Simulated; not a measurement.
# CuF: one candidate of a structure search, part 2 of 2

Aim: relax a trial structure of CuF and see where it ends.

DFT PBE, scalar-relativistic, plane waves, PAW. The steps go on from the part before.

**4. Relaxation on the finer mesh**

The end of the coarse run is made exact in the group found at a tolerance of 0.06 Å and reduced to its primitive cell. The moments had died out, so spin is switched off.

Contents of input.yaml:

```yaml
crystal:
  lattice:
    - [2.7941332017, 0.0, 0.0]
    - [0.0, 2.7941332017, 0.0]
    - [0.0, 0.0, 2.7941332017]
  atoms:
    - { symbol: Cu, position: [0.0, 0.0, 0.0] }
    - { symbol: F, position: [0.5, 0.5, 0.5] }
basis:
  ecutwfc: 420
kpoints:
  mp_grid: { grid: [20, 20, 20] }
hamiltonian:
  xc: pbe
scf:
  occupations: { method: gaussian, width: 0.1 }
output:
  forces: true
  stress: true
  eigenvalues: true
relax:
  adjacent_minimum: "off"
  f_tol: 0.01
  max_steps: 80
  cell: { stress_tol: 0.05 }
```

Started as:

```console
dft run input.yaml --threads 1 --pin off --max-ram 2048MiB --backend cpu --events-out ev --progress --plain --runs-dir out
```

Standard output, shortened:

```text
Warning: RAYON_NUM_THREADS=1 ignored (pool sized by the plan → 1); use --threads N
[...]
Pseudopotentials: kind: paw
Pseudopotential: Cu, paw, valence charge 19, recommended cutoff 420 eV (normal), Cu.paw
Pseudopotential: F, paw, valence charge 7, recommended cutoff 420 eV (normal), F.paw
Functional definition: PBE
[...]
Crystal: 2 atoms, lattice volume = 21.814 Å³
Basis set: ecut = 420 eV, 437 PW (Γ), exchange–correlation on 40×40×40 points (8 copies of the dense FFT grid, shifted against one another)
Bands: 17, of which v1, the nominal top of the filled ones, is band 13 counted from 1 (12 counted from 0)
Symmetry: 48 space group operations
Space group: Pm-3m (ITA 221), of the structure as read, at distance tolerance 2.8e-5 Å
k-points: 286 of 8000
[...]
SCF iter   1: F=—  HF=-7432.160514 eV  |F-HF|=—  |Δ(HF+E_count)|=         —  Δρ=3.82e-3  dr2=1.95e-3  ethr=1.77e-3  ⟨swp⟩=4.6  Hψ=20244  notcnv=0
[...]
--- Forces (eV/Å), atoms counted from 1 ---
  atom   1  Cu    -0.00000000     0.00000000     0.00000000
  atom   2  F      0.00000000    -0.00000000    -0.00000000
[...]
--- Stress (GPa, compression-positive) ---
        0.007985       0.000000       0.000000
       -0.000000       0.007985       0.000000
        0.000000       0.000000       0.007985
  P = ⅓ Tr σ = 0.0080 GPa (0.080 kbar)
--- Band table (eV; the first three rows and the last of 286) ---
  k-point 0: bands = ["-100.0791", "-57.5049", "-57.5049", "-57.5049", "-13.3045", "6.2135", "6.2135", "6.2135", "8.5268", "8.6809", "8.6809", "10.0843", "10.0843", "10.0843", "25.4761", "25.4761", "26.8151"]
[...]
--- Relaxed structure (1 steps of the walk, 1 accepted, 1 SCFs on fresh bases) ---
  F+E_penalty+E_count = -7432.16058668 eV   max|allowed force component| = 2.662e-30 eV/Å   (the final SCF, on the basis selected at the relaxed cell)
  cell:  # Å, volume = 21.8143 Å³
    - [2.7941332017, 0.0, 0.0]
    - [0.0, 2.7941332017, 0.0]
    - [0.0, 0.0, 2.7941332017]
  atoms:
    - { symbol: Cu, position: [0.0, 0.0, 0.0] }
    - { symbol: F, position: [0.5, 0.5, 0.5] }
```

Wall time 10 s (1 thread of Arm Neoverse V2, shared host); peak memory 0.38 GiB.

The steps of the relaxation:

```csv
step,energy from step 1 (eV/cell),largest force component (eV/Å),pressure (GPa),volume (Å³)
1,0.0000,0.0000,0.01,21.81
2,0.0000,0.0000,0.01,21.81
```

Step 1 is the start. Step 2 repeats the geometry before it on a plane-wave basis chosen anew for that cell, so its energy need not be comparable with the rows above.

|  | before | after | change |
| --- | --- | --- | --- |
| a (Å) | 2.794 | 2.794 | 0.0 % |
| b (Å) | 2.794 | 2.794 | 0.0 % |
| c (Å) | 2.794 | 2.794 | 0.0 % |
| volume (Å³/atom) | 10.91 | 10.91 | 0.0 % |
| shortest distance (Å) | 2.420 | 2.420 | 0.0 % |
| space group (0.01 Å) | Pm-3m | Pm-3m | same |

Forces and stress were held to the start's 48 operations: a distortion of lower symmetry was not tested.

**5. Outcome**

What follows sums up all 2 parts. Changes of volume or cell count from the first structure of part 1.

| quantity | value |
| --- | --- |
| symmetry at the end (tolerance 0.05 Å) | space group Pm-3m (No. 221) |
| conventional cell | a = 2.794 Å, b = 2.794 Å, c = 2.794 Å, α = 90.00°, β = 90.00°, γ = 90.00° |
| volume | 10.91 Å³/atom |
| energy over the elements (uncorrected; H, N, O, F and Cl as molecules) | -0.69 eV/atom |
| gap on the mesh | none (metal) |

**Reading.** The space group Pm-3m (No. 221) is kept, and the volume per atom shrinks by 15.9 % from the first guess. A negative formation energy is needed for stability but isn't enough; other structures and compounds were not set against it here. No finished test with a distortion of lower symmetry is shown, so the end may be a saddle point. A spin-polarised run here lost its starting moments, which speaks against magnetism, though one start doesn't rule it out. Other magnetic orders were not searched.
